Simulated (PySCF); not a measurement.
**C5H8O2 (methyl crotonate) at 6 levels**

Aim: a comparison of 6 runs (BHLYP/6-31G*, CAM-B3LYP/6-31G*, TPSS/6-31G*, r2SCAN/6-31G*, revPBE/6-31G*, wB97X/6-31G*) of C5H8O2 (methyl crotonate). 

The results are computed with PySCF 2.14.0.

1 further run of the same task is left out (set aside as unsound or not needed).

## 1. Starting point

C5H8O2 has 15 atoms, charge 0, and is taken as a singlet. As SMILES, `C/C=C/C(=O)OC`. The coordinates come from a GFN2-xTB relaxation. This is one conformer, not always the lowest.

Bond lengths: C1–C2 1.490 Å, C2–C3 1.331 Å, C3–C4 1.470 Å, C4–O5 1.207 Å, C4–O6 1.346 Å, O6–C7 1.419 Å, C1–H8 1.090 Å, C1–H9 1.086 Å, C1–H10 1.089 Å, C2–H11 1.082 Å, C3–H12 1.080 Å, C7–H13 1.092 Å, C7–H14 1.087 Å, C7–H15 1.092 Å. Some angles: C1–C2–C3 124.4°, C2–C3–C4 121.3°, C3–C4–O5 125.9°, C3–C4–O6 110.9°, O5–C4–O6 123.2°, C4–O6–C7 116.0°, C1–C2–H11 117.8°, C3–C2–H11 117.8°, C2–C1–H8 110.2°, C2–C1–H9 111.4°.

## 2. A single-point energy at BHLYP/6-31G(d) (spherical functions) (run 1)

Input file calc.py:

```python
# methyl crotonate
from pyscf import gto, dft

system = gto.M(
    atom='''
C     -5.131306     1.269669     2.045666
C     -2.686586     1.497438     0.668717
C     -0.917197    -0.289601     0.608908
C      1.453993     0.076439    -0.790529
O      2.030662     1.935779    -1.979923
O      2.954549    -1.966827    -0.585853
C      5.305425    -1.829576    -1.866501
H     -4.791287     1.022909     4.061267
H     -6.299572     2.934234     1.773905
H     -6.168198    -0.384446     1.393503
H     -2.322473     3.233888    -0.348409
H     -1.117716    -2.079077     1.567698
H      6.423274    -0.250748    -1.147196
H      6.261041    -3.612873    -1.511082
H      5.005374    -1.557210    -3.890171
''',
    verbose=3,
    spin=0,
    max_memory=1860,
    unit='bohr',
    basis='6-31g*',
)

ks = dft.RKS(system, xc='bhandhlyp')
ks.conv_tol = 1e-10
ks.grids.level = 5
ks.kernel()
if not ks.converged:
    ks = ks.newton().run(ks.mo_coeff, ks.mo_occ)

e_final = ks.e_tot
print('E(%s) = %.9f' % ('BHLYP', e_final))
```

Command:

```bash
$ OMP_NUM_THREADS=1 python calc.py
```

Standard output:

```text
converged SCF energy = -345.579805154567
E(BHLYP) = -345.579805155
```

Run time: 73 s. Hardware: 1 thread of Intel Xeon at 2.50GHz (Skylake/Cascade Lake), shared host; peak memory 0.64 GiB.

## 3. The energy at CAM-B3LYP/6-31G(d) (spherical functions) (run 2)

Input file run.py:

```python
# methyl crotonate
from pyscf import gto, dft

mol = gto.Mole()
mol.atom = '''
C     -2.715370     0.671880     1.082520
C     -1.421680     0.792410     0.353870
C     -0.485360    -0.153250     0.322220
C      0.769420     0.040450    -0.418330
O      1.074580     1.024370    -1.047730
O      1.563480    -1.040800    -0.310020
C      2.807510    -0.968170    -0.987710
H     -2.535440     0.541300     2.149130
H     -3.333590     1.552730     0.938710
H     -3.264070    -0.203440     0.737410
H     -1.229000     1.711300    -0.184370
H     -0.591470    -1.100200     0.829590
H      3.399050    -0.132690    -0.607070
H      3.313200    -1.911850    -0.799630
H      2.648730    -0.824040    -2.058590
'''
mol.max_memory = 1860
mol.basis = '6-31g*'
mol.verbose = 4
mol.build()

mf = dft.RKS(mol, xc='cam-b3lyp')
mf.conv_tol = 1e-10
mf.grids.level = 5
mf.kernel()
if not mf.converged:
    mf = mf.newton().run(mf.mo_coeff, mf.mo_occ)

e_tot = mf.e_tot
print('Final energy', e_tot)
```

Command:

```bash
$ OMP_NUM_THREADS=1 python run.py
```

Standard output:

```text
PySCF version 2.14.0

[... 87 lines left out ...]
converged SCF energy = -345.611603765969
Final energy -345.6116037659694
```

Run time: 2.5 min. Hardware: 1 thread of Intel Xeon at 2.50GHz (Skylake/Cascade Lake), shared host; peak memory 0.64 GiB.

Runs 3 to 5 aren't shown in full; the table further down has their settings and results.

## 4. A single-point energy at wB97X/6-31G(d) (spherical functions) (run 6)

Input file run.py:

```python
from pyscf import gto, dft

mol = gto.M(
    atom='''
C     -5.131306     1.269669     2.045666
C     -2.686586     1.497438     0.668717
C     -0.917197    -0.289601     0.608908
C      1.453993     0.076439    -0.790529
O      2.030662     1.935779    -1.979923
O      2.954549    -1.966827    -0.585853
C      5.305425    -1.829576    -1.866501
H     -4.791287     1.022909     4.061267
H     -6.299572     2.934234     1.773905
H     -6.168198    -0.384446     1.393503
H     -2.322473     3.233888    -0.348409
H     -1.117716    -2.079077     1.567698
H      6.423274    -0.250748    -1.147196
H      6.261041    -3.612873    -1.511082
H      5.005374    -1.557210    -3.890171
''',
    unit='bohr',
    max_memory=1860,
    charge=0,
    spin=0,
    basis='6-31g*',
    verbose=3,
)

mf = dft.RKS(mol, xc='wb97x')
mf.grids.level = 5
mf.conv_tol = 1e-10
mf.kernel()
if not mf.converged:
    mf = mf.newton().run(mf.mo_coeff, mf.mo_occ)

e_tot = mf.e_tot
print('Final energy', e_tot)
```

Command:

```bash
$ OMP_NUM_THREADS=1 python run.py
```

Standard output:

```text
converged SCF energy = -345.690202683811
Final energy -345.69020268381144
```

Run time: 2.6 min. Hardware: 1 thread of Intel Xeon at 2.50GHz (Skylake/Cascade Lake), shared host; peak memory 0.64 GiB.

## 5. The series

| run | level | energy (Eh) | dipole moment (D) | HOMO energy (eV) | LUMO energy (eV) | wall time |
| --- | --- | --- | --- | --- | --- | --- |
| 1 | BHLYP/6-31G* (spherical functions) | -345.579805 | 1.82 | -8.49 | 0.32 | 73 s |
| 2 | CAM-B3LYP/6-31G* (spherical functions) | -345.611604 | 1.73 | -8.74 | 0.44 | 2.5 min |
| 3 | TPSS/6-31G* (spherical functions) | -345.831678 | 1.70 | -5.90 | -1.59 | 2.5 min |
| 4 | r2SCAN/6-31G* (spherical functions) | -345.579200 | 1.78 | -6.20 | -1.64 | 2.4 min |
| 5 | revPBE/6-31G* (spherical functions) | -345.672576 | 1.69 | -5.71 | -1.63 | 81 s |
| 6 | wB97X/6-31G* (spherical functions) | -345.690203 | 1.72 | -9.81 | 1.44 | 2.6 min |

## 6. Outcome

| quantity | value |
| --- | --- |
| run 6: total energy | -345.69020 Eh |
| run 6: dipole moment | 1.72 D |
| run 6: HOMO energy | -9.81 eV |
| run 6: LUMO energy | 1.44 eV |
| run 6: HOMO–LUMO gap | 11.25 eV |

What this shows: The dipole moment (its size) runs from 1.69 D (revPBE/6-31G*) to 1.82 D (BHLYP/6-31G*). The HOMO–LUMO gap runs from 4.08 eV (revPBE/6-31G*) to 11.25 eV (wB97X/6-31G*). Totals of different functionals can't be ranked against each other. All runs together took 13 min, the longest 2.6 min.
